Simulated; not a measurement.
# YMn3 (AuCu3 type): response to moved atoms and strain, part 3 of 4

How does YMn3 (AuCu3 type) push back when it is distorted? Each run changes the relaxed cell in one way. The cell was built by placing the elements on the sites of a structure type; the runs don't test whether it is the stable form.

DFT PBE, scalar-relativistic, plane waves, PAW.

### Step 5. Strain e2 = +0.02, atoms carried along

The input, input.yaml:

```yaml
crystal:
  lattice:
    - [4.1069131494, 0.0, 0.0]
    - [0.0, 4.1890514124, 0.0]
    - [0.0, 0.0, 4.1069131494]
  atoms:
    - { symbol: "Y", position: [0.0, 0.0, 0.0] }
    - { symbol: Mn, position: [0.0, 0.5, 0.5], spin: 3.65 }
    - { symbol: Mn, position: [0.5, 0.5, 0.0], spin: 3.65 }
    - { symbol: Mn, position: [0.5, 0.0, 0.5], spin: 3.65 }
basis:
  ecutwfc: 420
  ecutrho_ratio: 4
kpoints:
  mp_grid: { grid: [8, 8, 8] }
hamiltonian:
  xc: pbe
scf:
  occupations: { method: gaussian, width: 0.05 }
output:
  forces: true
  stress: true
  eigenvalues: true
  populations: true
magnetization:
  spin_polarized: true
```

Started as:

```console
dft run input.yaml --threads 2 --pin off --max-ram 2662MiB --backend cpu --events-out ev --progress --plain --runs-dir out
```

The program printed:

```text
Warning: RAYON_NUM_THREADS=2 ignored (pool sized by the plan → 2); use --threads N
Engine: dft, aarch64-unknown-linux-gnu
Pseudopotentials: kind: paw
Pseudopotential: Y, paw, valence charge 11, recommended cutoff 420 eV (normal), Y.paw
Pseudopotential: Mn, paw, valence charge 15, recommended cutoff 420 eV (normal), Mn.paw
Functional definition: PBE
  parameter kappa = 0.804
  parameter beta = 0.06672455060314922
  exchange = pbe_x(kappa = kappa, mu = beta*pi^2/3)
  correlation = pbe_c(beta = beta)
Crystal: 4 atoms, lattice volume = 70.656 Å³
Basis set: ecut = 420 eV, 1359 PW (Γ), exchange–correlation on 60×60×60 points (8 copies of the dense FFT grid, shifted against one another)
Bands: 41, of which v1, the nominal top of the filled ones, is band 28 counted from 1 (27 counted from 0)
Symmetry: 16 space group operations
Space group: P4/mmm (ITA 123), of the structure as read, at distance tolerance 4.1e-5 Å
Magnetic group: BNS 123.339 (UNI 999), of the structure as read, at distance tolerance 4.1e-5 Å
k-points: 75 of 512
Non-local potential: Y, projectors of the file, l = 0: 3, l = 1: 2, l = 2: 2, l = 3: 1
Non-local potential: Mn, projectors of the file, l = 0: 3, l = 1: 2, l = 2: 3, l = 3: 1
PAW form: soft (Blöchl's): semilocal exchange-correlation on the pseudo side does not see the compensation charge
PAW one-centre angular grid: Y, 590 points (default); XC on 64 Gauss nodes
PAW one-centre angular grid: Mn, 590 points (default); XC on 64 Gauss nodes
Initial density: superposition of atomic densities (chi_scale 0.1, normalization cell)
Starting moments: Σ|m| = 10.95 μB on 3 of 4 sites
Initial wavefunctions: pseudopotential atomic-orbital guess
Functional: x = pbe(κ = 0.804, μ = 0.2195149727645171), c = pbe(β = 0.06672455060314922)
iter 1 solved again at ethr=1.83e-3 eV; its pass at ethr=3.10e-3 eV (dr2=1.03e0 eV) is discarded
SCF iter   1: F=—  HF=-15542.995134 eV  |F-HF|=—  |Δ(HF+E_count)|=         —  Δρ=3.02e-2 (↑3.02e-2 ↓1.52e-2)  dr2=1.03e0  dr2_m=1.44e-1  M=9.894 μB ∫|m|=10.292 μB  β_m=0.30  ethr=1.83e-3  ⟨swp⟩=1.2  Hψ=26939  notcnv=0
Mixer restart at iter 1: flushing history
preconditioner: auto → Kerker (q_TF=auto, 2.625 Å⁻¹)  [metal: Δε(μ)=0.022 eV  Ē_g=9.089 eV  σ=0.050 eV  W_gap=0.23  n_scr=18 (ndim 8)  ℏωp=24.2 eV  f_vac=0.000  D(μ)=1.33/eV (n_scr^D=6)]
spin=Collinear: Kerker preconditioning applied to the charge; magnetization (m = ρ↑ − ρ↓) channel mixes plain (no charge-response kernel on spin).
SCF iter   2: F=—  HF=-15542.629138 eV  |F-HF|=—  |Δ(HF+E_count)|=   3.66e-1  Δρ=1.03e-2 (↑1.03e-2 ↓1.03e-2)  dr2=8.97e-2  dr2_m=4.50e-2  M=9.891 μB ∫|m|=10.383 μB  β_m=0.34  ethr=1.83e-3  ⟨swp⟩=2.0  Hψ=9202  notcnv=0
SCF iter   3: F=—  HF=-15542.992429 eV  |F-HF|=—  |Δ(HF+E_count)|=   3.63e-1  Δρ=9.51e-3 (↑9.51e-3 ↓8.21e-3)  dr2=1.12e-1  dr2_m=2.04e-2  M=9.887 μB ∫|m|=10.421 μB  β_m=0.67  ethr=1.60e-4  ⟨swp⟩=2.0  Hψ=8576  notcnv=0  defer=235
SCF iter   4: F=—  HF=-15543.617245 eV  |F-HF|=—  |Δ(HF+E_count)|=   6.25e-1  Δρ=6.49e-3 (↑6.49e-3 ↓4.58e-3)  dr2=1.25e-1  dr2_m=1.32e-3  M=9.867 μB ∫|m|=10.451 μB  β_m=0.83  ethr=1.60e-4  ⟨swp⟩=3.0  Hψ=13887  notcnv=0  defer=236
SCF iter   5: F=—  HF=-15543.636324 eV  |F-HF|=—  |Δ(HF+E_count)|=   1.91e-2  Δρ=1.72e-3 (↑1.67e-3 ↓1.72e-3)  dr2=4.72e-3  dr2_m=9.40e-5  M=9.866 μB ∫|m|=10.473 μB  β_m=0.92  ethr=1.60e-4  ⟨swp⟩=2.5  Hψ=10442  notcnv=0  defer=424
SCF iter   6: F=—  HF=-15543.637541 eV  |F-HF|=—  |Δ(HF+E_count)|=   1.22e-3  Δρ=1.11e-3 (↑1.11e-3 ↓3.18e-4)  dr2=1.18e-3  dr2_m=1.34e-4  M=9.866 μB ∫|m|=10.491 μB  β_m=0.86  ethr=8.43e-6  ⟨swp⟩=2.1  Hψ=11637  notcnv=0  defer=415
SCF iter   7: F=—  HF=-15543.637427 eV  |F-HF|=—  |Δ(HF+E_count)|=   1.15e-4  Δρ=7.28e-4 (↑7.28e-4 ↓2.24e-4)  dr2=5.11e-4  dr2_m=4.75e-5  M=9.866 μB ∫|m|=10.496 μB  β_m=0.73  ethr=2.11e-6  ⟨swp⟩=2.0  Hψ=11172  notcnv=0  defer=416
SCF iter   8: F=—  HF=-15543.637313 eV  |F-HF|=—  |Δ(HF+E_count)|=   1.14e-4  Δρ=1.14e-4 (↑9.73e-5 ↓1.14e-4)  dr2=8.94e-6  dr2_m=4.72e-6  M=9.866 μB ∫|m|=10.498 μB  β_m=0.87  ethr=9.12e-7  ⟨swp⟩=2.0  Hψ=8890  notcnv=0  defer=411
SCF iter   9: F=—  HF=-15543.637318 eV  |F-HF|=—  |Δ(HF+E_count)|=   4.98e-6  Δρ=3.90e-5 (↑3.90e-5 ↓3.42e-5)  dr2=6.55e-7  dr2_m=7.41e-7  M=9.866 μB ∫|m|=10.499 μB  β_m=0.93  ethr=1.60e-8  ⟨swp⟩=2.4  Hψ=9041  notcnv=0  defer=411
SCF iter  10: F=—  HF=-15543.637318 eV  |F-HF|=—  |Δ(HF+E_count)|=   1.94e-8  Δρ=9.01e-6 (↑9.01e-6 ↓6.56e-6)  dr2=6.66e-8  dr2_m=1.94e-8  M=9.866 μB ∫|m|=10.500 μB  β_m=0.97  ethr=1.17e-9  ⟨swp⟩=2.5  Hψ=9316  notcnv=0  defer=411
SCF iter  11: F=—  HF=-15543.637318 eV  |F-HF|=—  |Δ(HF+E_count)|=   9.36e-9  Δρ=6.07e-6 (↑2.43e-6 ↓6.07e-6)  dr2=5.32e-8  dr2_m=2.74e-9  M=9.866 μB ∫|m|=10.500 μB  β_m=0.98  ethr=1.19e-10  ⟨swp⟩=2.0  Hψ=7978  notcnv=0  defer=411
SCF iter  12: F=-15543.637318 eV  HF=-15543.637318 eV  |F-HF|=4.95e-9  |Δ(HF+E_count)|=   7.58e-9  Δρ=1.78e-6 (↑1.78e-6 ↓1.51e-6)  dr2=6.34e-9  dr2_m=5.15e-10  M=9.866 μB ∫|m|=10.500 μB  ethr=9.50e-11  ⟨swp⟩=6.9  Hψ=21160  notcnv=0
SCF 1 converged in 12 iterations: F = -15543.637318 eV  dr2 = 6.34e-9
SCF converged after 12 iterations
Magnetization: 9.8663 μB (32.9332 up, 23.0668 down)
Absolute magnetization: 10.5001 μB (∫|ρ↑−ρ↓|, with the PAW one-centre terms)
Spin contamination: 0.3720 ħ² per cell (⟨S²⟩ above its minimum at these occupations)
Per-site moments (μB) at R_I (Å): [(-0.17296058782311302, 1.1979107817950383), (3.346453183373075, 1.1979107817950383), (3.346453183373073, 1.1979107817950383), (3.2997473324478594, 1.1979107817950383)]
Free energy (F): -15543.637318 eV
Harris-Foulkes:  -15543.637318 eV  (|F-HF|=4.95e-9)
Internal energy: -15543.634301 eV  (E = F + TS)
E sigma→0 (E₀):  -15543.635809 eV
Entropy (-TS):   -0.003017 eV (-0.754 meV/atom)
Fermi energy:    13.366847 eV
--- Per-component energies (eV) ---
  E_band       = -842.711621
  E_kinetic    = 1214.235224
  E_local      = -6738.366160  (includes V_loc(G=0)·N_el)
  E_nonlocal   = 790.915656
  E_hartree    = 2743.236488
  E_xc         = -510.994415
  E_vxc        = -630.993149  (∫ρ·V_xc dr)
  E_paw        = -6735.482667  (= ΣΔE_a)
  E_vpaw       = -964.980173  (= ΣTr[D̂ρ^β])
  E_aug_tail   = -0.000027  (compensation charges beyond the density's cutoff)
  E_ewald      = -6307.178401
  E_smearing   = -0.003017  (= −TS)
  E_closure    = 0.000000  (closes the sum)
  Σ components = -15543.637318   (vs F -15543.637318, Δ=0.00e0)
--- Forces (eV/Å), atoms counted from 1 ---
  atom   1  Y      0.00000000     0.00000000     0.00000000
  atom   2  Mn     0.00000000     0.00000000     0.00000000
  atom   3  Mn    -0.00000000    -0.00000000     0.00000000
  atom   4  Mn     0.00000000    -0.00000000     0.00000000
  max |Σ_I F_I| component: 1.67e-28 eV/Å
--- Stress (GPa, compression-positive) ---
       -1.170170      -0.000000      -0.000000
       -0.000000      -2.539634       0.000000
       -0.000000       0.000000      -1.170170
  P = ⅓ Tr σ = -1.6267 GPa (-16.267 kbar)
--- Band table (eV; the first three rows and the last of 150) ---
  k-point 0 ↑: bands = ["-67.2072", "-67.1925", "-67.1700", "-36.0108", "-36.0009", "-36.0009", "-35.9861", "-35.9676", "-35.9676", "-35.8366", "-35.8366", "-35.8086", "-28.1529", "-8.2355", "-8.2311", "-8.2311", "6.6454", "9.4369", "9.4545", "9.8003", "10.0504", "10.0504", "10.0580", "11.4043", "11.4857", "11.4857", "12.1383", "12.2078", "12.5475", "12.8898", "12.8898", "12.9274", "15.2781", "15.5844", "15.5844", "15.7030", "15.8245", "18.2658", "18.2658", "18.3569", "21.8446"]
  k-point 1 ↑: bands = ["-67.2066", "-67.1930", "-67.1701", "-36.0095", "-35.9994", "-35.9993", "-35.9867", "-35.9682", "-35.9676", "-35.8387", "-35.8376", "-35.8093", "-28.1518", "-8.2501", "-8.2359", "-8.2317", "6.8200", "9.5241", "9.5455", "9.8589", "10.1016", "10.1150", "10.1258", "11.4307", "11.4403", "11.5137", "12.1193", "12.1787", "12.4918", "12.6775", "12.7196", "12.8899", "14.4486", "15.2913", "15.5659", "15.6788", "16.5453", "18.2373", "18.2969", "18.3961", "21.4847"]
  k-point 2 ↑: bands = ["-67.2049", "-67.1945", "-67.1703", "-36.0061", "-35.9958", "-35.9950", "-35.9884", "-35.9701", "-35.9676", "-35.8437", "-35.8399", "-35.8109", "-28.1491", "-8.2955", "-8.2367", "-8.2330", "7.3215", "9.6585", "9.8233", "10.0327", "10.2480", "10.3059", "10.3254", "11.2747", "11.5249", "11.5709", "11.9888", "12.1577", "12.2192", "12.2571", "12.3404", "12.8903", "13.1037", "15.1580", "15.3542", "15.5371", "17.0708", "18.1696", "18.6372", "18.7792", "20.4355"]
  k-point 74 ↓: bands = ["-63.6548", "-63.6331", "-63.6331", "-32.5511", "-32.5511", "-32.5362", "-32.4610", "-32.4610", "-32.4532", "-32.4391", "-32.3302", "-32.3125", "-28.2485", "-8.4612", "-8.4612", "-8.4466", "10.6168", "10.6209", "10.6209", "12.1205", "13.1877", "13.9451", "13.9451", "14.0156", "14.3088", "14.3641", "14.3641", "14.4121", "14.4248", "14.5190", "14.5190", "14.5977", "15.7924", "15.8311", "15.8311", "17.0727", "17.1370", "17.1370", "18.7638", "18.8022", "21.8931"]
--- Löwdin populations: 4 sites ---
  site symbol       q [e]    m [muB]
     0      Y     11.6058    -0.5002
     1     Mn     14.5934     3.5005
     2     Mn     14.5934     3.5005
     3     Mn     14.6031     3.4540
  spilling = 0.010792 (of n_electrons = 56.000000)
```

It took 40 s on 2 threads of Arm Neoverse N1, shared host; peak memory 0.65 GiB.

In short: volume 17.664 Å³/atom, pressure -1.63 GPa, metallic, moments in the atoms' spheres Y -0.17; Mn 3.35, 3.30 μB.

### Step 6. All atoms moved at random (σ = 0.06 Å), cell strained at random (1 %)

The input, input.yaml:

```yaml
crystal:
  lattice:
    - [4.0941816696, -0.0289482983, 0.0244506918]
    - [-0.0289482983, 4.1720557717, -0.0222109267]
    - [0.0244506918, -0.0222109267, 4.1003041373]
  atoms:
    - { symbol: "Y", position: [-0.0168088618, -0.0050951056, 0.0078514257] }
    - { symbol: Mn, position: [0.0051148795, 0.4919603929, 0.4954256771], spin: 3.65 }
    - { symbol: Mn, position: [0.5150892691, 0.5151808464, 0.0185264564], spin: 3.65 }
    - { symbol: Mn, position: [0.4966047132, -0.0020461337, 0.4781964408], spin: 3.65 }
basis:
  ecutwfc: 420
  ecutrho_ratio: 4
kpoints:
  mp_grid: { grid: [8, 8, 8] }
hamiltonian:
  xc: pbe
scf:
  occupations: { method: gaussian, width: 0.05 }
output:
  forces: true
  stress: true
  eigenvalues: true
  populations: true
magnetization:
  spin_polarized: true
```

Started as:

```console
dft run input.yaml --threads 2 --pin off --max-ram 2662MiB --backend cpu --events-out ev --progress --plain --runs-dir out
```

The program printed:

```text
Warning: RAYON_NUM_THREADS=2 ignored (pool sized by the plan → 2); use --threads N
[... 9 set-up lines as earlier in the session ...]
Crystal: 4 atoms, lattice volume = 70.030 Å³
Basis set: ecut = 420 eV, 1361 PW (Γ), exchange–correlation on 60×60×60 points (8 copies of the dense FFT grid, shifted against one another)
Bands: 41, of which v1, the nominal top of the filled ones, is band 28 counted from 1 (27 counted from 0)
Symmetry: 1 space group operations
Space group: P1 (ITA 1), of the structure as read, at distance tolerance 4.1e-5 Å
Magnetic group: BNS 1.1 (UNI 1), of the structure as read, at distance tolerance 4.1e-5 Å
k-points: 260 of 512 (time reversal used)
[... 6 set-up lines as earlier in the session ...]
Starting moments: Σ|m| = 10.95 μB on 3 of 4 sites
[... 2 set-up lines as earlier in the session ...]
iter 1 solved again at ethr=2.33e-3 eV; its pass at ethr=3.10e-3 eV (dr2=1.30e0 eV) is discarded
SCF iter   1: F=—  HF=-15542.919288 eV  |F-HF|=—  |Δ(HF+E_count)|=         —  Δρ=3.17e-2 (↑3.17e-2 ↓1.66e-2)  dr2=1.31e0  dr2_m=1.53e-1  M=9.894 μB ∫|m|=10.282 μB  β_m=0.30  ethr=2.33e-3  ⟨swp⟩=1.1  Hψ=93763  notcnv=0
Mixer restart at iter 1: flushing history
preconditioner: auto → Kerker (q_TF=auto, 2.629 Å⁻¹)  [metal: Δε(μ)=0.010 eV  Ē_g=9.127 eV  σ=0.050 eV  W_gap=0.11  n_scr=20 (ndim 8)  ℏωp=24.3 eV  f_vac=0.000  D(μ)=2.16/eV (n_scr^D=18)]
spin=Collinear: Kerker preconditioning applied to the charge; magnetization (m = ρ↑ − ρ↓) channel mixes plain (no charge-response kernel on spin).
SCF iter   2: F=—  HF=-15542.509087 eV  |F-HF|=—  |Δ(HF+E_count)|=   4.10e-1  Δρ=1.15e-2 (↑1.09e-2 ↓1.15e-2)  dr2=2.31e-1  dr2_m=4.61e-2  M=9.891 μB ∫|m|=10.370 μB  β_m=0.35  ethr=2.33e-3  ⟨swp⟩=2.3  Hψ=31865  notcnv=0
SCF iter   3: F=—  HF=-15542.906410 eV  |F-HF|=—  |Δ(HF+E_count)|=   3.97e-1  Δρ=9.68e-3 (↑9.68e-3 ↓9.17e-3)  dr2=1.97e-1  dr2_m=1.89e-2  M=9.880 μB ∫|m|=10.405 μB  β_m=0.67  ethr=4.12e-4  ⟨swp⟩=2.0  Hψ=29405  notcnv=0  defer=766
SCF iter   4: F=—  HF=-15543.427216 eV  |F-HF|=—  |Δ(HF+E_count)|=   5.21e-1  Δρ=9.32e-3 (↑9.32e-3 ↓5.72e-3)  dr2=1.61e-1  dr2_m=5.84e-3  M=9.867 μB ∫|m|=10.428 μB  β_m=0.78  ethr=3.52e-4  ⟨swp⟩=2.4  Hψ=33829  notcnv=0  defer=770
SCF iter   5: F=—  HF=-15543.528682 eV  |F-HF|=—  |Δ(HF+E_count)|=   1.01e-1  Δρ=1.62e-3 (↑1.18e-3 ↓1.62e-3)  dr2=4.41e-3  dr2_m=2.76e-4  M=9.860 μB ∫|m|=10.439 μB  β_m=0.89  ethr=2.88e-4  ⟨swp⟩=3.0  Hψ=36863  notcnv=0  defer=1434
SCF iter   6: F=—  HF=-15543.528137 eV  |F-HF|=—  |Δ(HF+E_count)|=   5.45e-4  Δρ=1.04e-3 (↑1.04e-3 ↓3.37e-4)  dr2=1.18e-3  dr2_m=1.21e-4  M=9.854 μB ∫|m|=10.457 μB  β_m=0.90  ethr=7.88e-6  ⟨swp⟩=2.1  Hψ=34365  notcnv=0  defer=1395
SCF iter   7: F=—  HF=-15543.528145 eV  |F-HF|=—  |Δ(HF+E_count)|=   8.12e-6  Δρ=9.34e-4 (↑9.34e-4 ↓2.56e-4)  dr2=7.13e-4  dr2_m=8.13e-5  M=9.852 μB ∫|m|=10.463 μB  β_m=0.69  ethr=2.12e-6  ⟨swp⟩=2.0  Hψ=39091  notcnv=0  defer=1370
SCF iter   8: F=—  HF=-15543.527984 eV  |F-HF|=—  |Δ(HF+E_count)|=   1.61e-4  Δρ=1.27e-4 (↑1.18e-4 ↓1.27e-4)  dr2=2.24e-5  dr2_m=3.46e-6  M=9.851 μB ∫|m|=10.464 μB  β_m=0.84  ethr=1.27e-6  ⟨swp⟩=2.2  Hψ=33865  notcnv=0  defer=1378
SCF iter   9: F=—  HF=-15543.527993 eV  |F-HF|=—  |Δ(HF+E_count)|=   8.72e-6  Δρ=5.26e-5 (↑2.07e-5 ↓5.26e-5)  dr2=2.79e-6  dr2_m=4.15e-7  M=9.851 μB ∫|m|=10.465 μB  β_m=0.92  ethr=4.00e-8  ⟨swp⟩=2.0  Hψ=27855  notcnv=0  defer=1379
SCF iter  10: F=—  HF=-15543.527994 eV  |F-HF|=—  |Δ(HF+E_count)|=   1.13e-6  Δρ=2.42e-5 (↑2.42e-5 ↓7.99e-6)  dr2=5.56e-7  dr2_m=6.32e-8  M=9.851 μB ∫|m|=10.466 μB  β_m=0.79  ethr=4.98e-9  ⟨swp⟩=2.5  Hψ=34185  notcnv=0  defer=1378
SCF iter  11: F=—  HF=-15543.527994 eV  |F-HF|=—  |Δ(HF+E_count)|=   1.46e-7  Δρ=1.06e-5 (↑1.06e-5 ↓7.47e-6)  dr2=1.72e-7  dr2_m=7.32e-9  M=9.851 μB ∫|m|=10.466 μB  β_m=0.76  ethr=9.92e-10  ⟨swp⟩=2.0  Hψ=34129  notcnv=0  defer=1378
SCF iter  12: F=—  HF=-15543.527994 eV  |F-HF|=—  |Δ(HF+E_count)|=   2.56e-8  Δρ=3.18e-6 (↑3.06e-6 ↓3.18e-6)  dr2=2.63e-8  dr2_m=5.36e-10  M=9.851 μB ∫|m|=10.466 μB  β_m=0.88  ethr=3.07e-10  ⟨swp⟩=2.1  Hψ=26237  notcnv=0  defer=1378
SCF iter  13: F=-15543.527994 eV  HF=-15543.527994 eV  |F-HF|=3.59e-9  |Δ(HF+E_count)|=   1.79e-9  Δρ=1.45e-6 (↑1.03e-6 ↓1.45e-6)  dr2=4.10e-9  dr2_m=1.13e-10  M=9.851 μB ∫|m|=10.466 μB  ethr=4.70e-11  ⟨swp⟩=7.2  Hψ=70344  notcnv=0
SCF 1 converged in 13 iterations: F = -15543.527994 eV  dr2 = 4.10e-9
SCF converged after 13 iterations
Magnetization: 9.8511 μB (32.9256 up, 23.0744 down)
Absolute magnetization: 10.4663 μB (∫|ρ↑−ρ↓|, with the PAW one-centre terms)
Spin contamination: 0.3571 ħ² per cell (⟨S²⟩ above its minimum at these occupations)
Per-site moments (μB) at R_I (Å): [(-0.1470348959724445, 1.135191877373335), (3.3395369340235947, 1.1639691997614927), (3.2740019396674747, 1.1322742710297902), (3.239183584864408, 1.1322742710297902)]
Free energy (F): -15543.527994 eV
Harris-Foulkes:  -15543.527994 eV  (|F-HF|=3.59e-9)
Internal energy: -15543.524194 eV  (E = F + TS)
E sigma→0 (E₀):  -15543.526094 eV
Entropy (-TS):   -0.003800 eV (-0.950 meV/atom)
Fermi energy:    13.500609 eV
--- Per-component energies (eV) ---
  E_band       = -834.772804
  E_kinetic    = 1215.710121
  E_local      = -6735.349336  (includes V_loc(G=0)·N_el)
  E_nonlocal   = 790.929429
  E_hartree    = 2745.305347
  E_xc         = -511.500787
  E_vxc        = -631.683570  (∫ρ·V_xc dr)
  E_paw        = -6735.486649  (= ΣΔE_a)
  E_vpaw       = -964.991919  (= ΣTr[D̂ρ^β])
  E_aug_tail   = -0.000026  (compensation charges beyond the density's cutoff)
  E_ewald      = -6313.132293
  E_smearing   = -0.003800  (= −TS)
  E_closure    = 0.000000  (closes the sum)
  Σ components = -15543.527994   (vs F -15543.527994, Δ=0.00e0)
--- Forces (eV/Å), atoms counted from 1 ---
  atom   1  Y      0.70735563     0.25206758    -0.51153735
  atom   2  Mn    -0.05729644     0.22913706     0.07938191
  atom   3  Mn    -0.59172804    -0.54662941    -0.18358158
  atom   4  Mn    -0.05833472     0.06542358     0.61573647
  max |Σ_I F_I| component: 3.57e-6 eV/Å
--- Stress (GPa, compression-positive) ---
        0.102487       1.191700      -0.955771
        1.191700      -0.659182       0.929337
       -0.955772       0.929337       0.200186
  P = ⅓ Tr σ = -0.1188 GPa (-1.188 kbar)
--- Band table (eV; the first three rows and the last of 520) ---
  k-point 0 ↑: bands = ["-67.0771", "-67.0241", "-67.0042", "-35.8806", "-35.8626", "-35.8404", "-35.8152", "-35.8084", "-35.7969", "-35.7167", "-35.6772", "-35.6440", "-27.9794", "-8.0889", "-8.0732", "-8.0514", "6.7630", "9.5532", "9.5700", "9.9151", "10.1492", "10.1753", "10.1872", "11.5036", "11.6416", "11.6586", "12.2857", "12.3431", "12.7003", "13.0283", "13.0503", "13.0680", "15.3806", "15.6105", "15.7595", "15.9601", "16.2074", "18.4073", "18.4329", "18.5044", "21.9798"]
  k-point 1 ↑: bands = ["-67.0770", "-67.0240", "-67.0044", "-35.8800", "-35.8617", "-35.8385", "-35.8155", "-35.8078", "-35.7970", "-35.7180", "-35.6791", "-35.6449", "-27.9783", "-8.0931", "-8.0841", "-8.0567", "6.9385", "9.6364", "9.6641", "9.9735", "10.1891", "10.2485", "10.2571", "11.5194", "11.6231", "11.6691", "12.2568", "12.3178", "12.6377", "12.8447", "12.8630", "13.0359", "14.6220", "15.4202", "15.6070", "16.0544", "16.7452", "18.2893", "18.5320", "18.6095", "21.6894"]
  k-point 2 ↑: bands = ["-67.0766", "-67.0238", "-67.0049", "-35.8786", "-35.8596", "-35.8338", "-35.8159", "-35.8072", "-35.7967", "-35.7212", "-35.6840", "-35.6470", "-27.9755", "-8.1334", "-8.0887", "-8.0607", "7.4420", "9.7705", "9.9401", "10.1473", "10.3245", "10.4416", "10.4598", "11.4188", "11.6514", "11.7243", "12.0965", "12.2990", "12.3615", "12.4046", "12.5335", "13.0352", "13.2981", "15.3002", "15.4588", "15.7989", "17.2623", "18.2627", "18.8831", "19.0075", "20.6640"]
  k-point 259 ↓: bands = ["-63.5154", "-63.4992", "-63.4946", "-32.4290", "-32.4135", "-32.4021", "-32.3280", "-32.3256", "-32.3171", "-32.2977", "-32.1912", "-32.1754", "-28.0690", "-8.3049", "-8.2906", "-8.2737", "10.7160", "10.7445", "10.7622", "12.2528", "13.3200", "13.9918", "14.0550", "14.1713", "14.3144", "14.4040", "14.4573", "14.5965", "14.6720", "14.7104", "14.7383", "14.8820", "15.9116", "15.9723", "16.0113", "17.1942", "17.3075", "17.3515", "18.9224", "18.9894", "22.0590"]
--- Löwdin populations: 4 sites ---
  site symbol       q [e]    m [muB]
     0      Y     11.6072    -0.4769
     1     Mn     14.5887     3.5124
     2     Mn     14.6028     3.4651
     3     Mn     14.6088     3.4313
  spilling = 0.010580 (of n_electrons = 56.000000)
```

Run time: 4 min. Hardware: 2 threads of Arm Neoverse N1, shared host; peak memory 1.2 GiB.

In short: volume 17.508 Å³/atom, pressure -0.12 GPa, metallic, moments in the atoms' spheres Y -0.15; Mn 3.34, 3.27, 3.24 μB.

Forces on the atoms, as numbers:

| atom | x (eV/Å) | y (eV/Å) | z (eV/Å) |
| --- | --- | --- | --- |
| Y1 | 0.707 | 0.252 | -0.512 |
| Mn2 | -0.057 | 0.229 | 0.079 |
| Mn3 | -0.592 | -0.547 | -0.184 |
| Mn4 | -0.058 | 0.065 | 0.616 |

(Continued in part 4 of 4.)
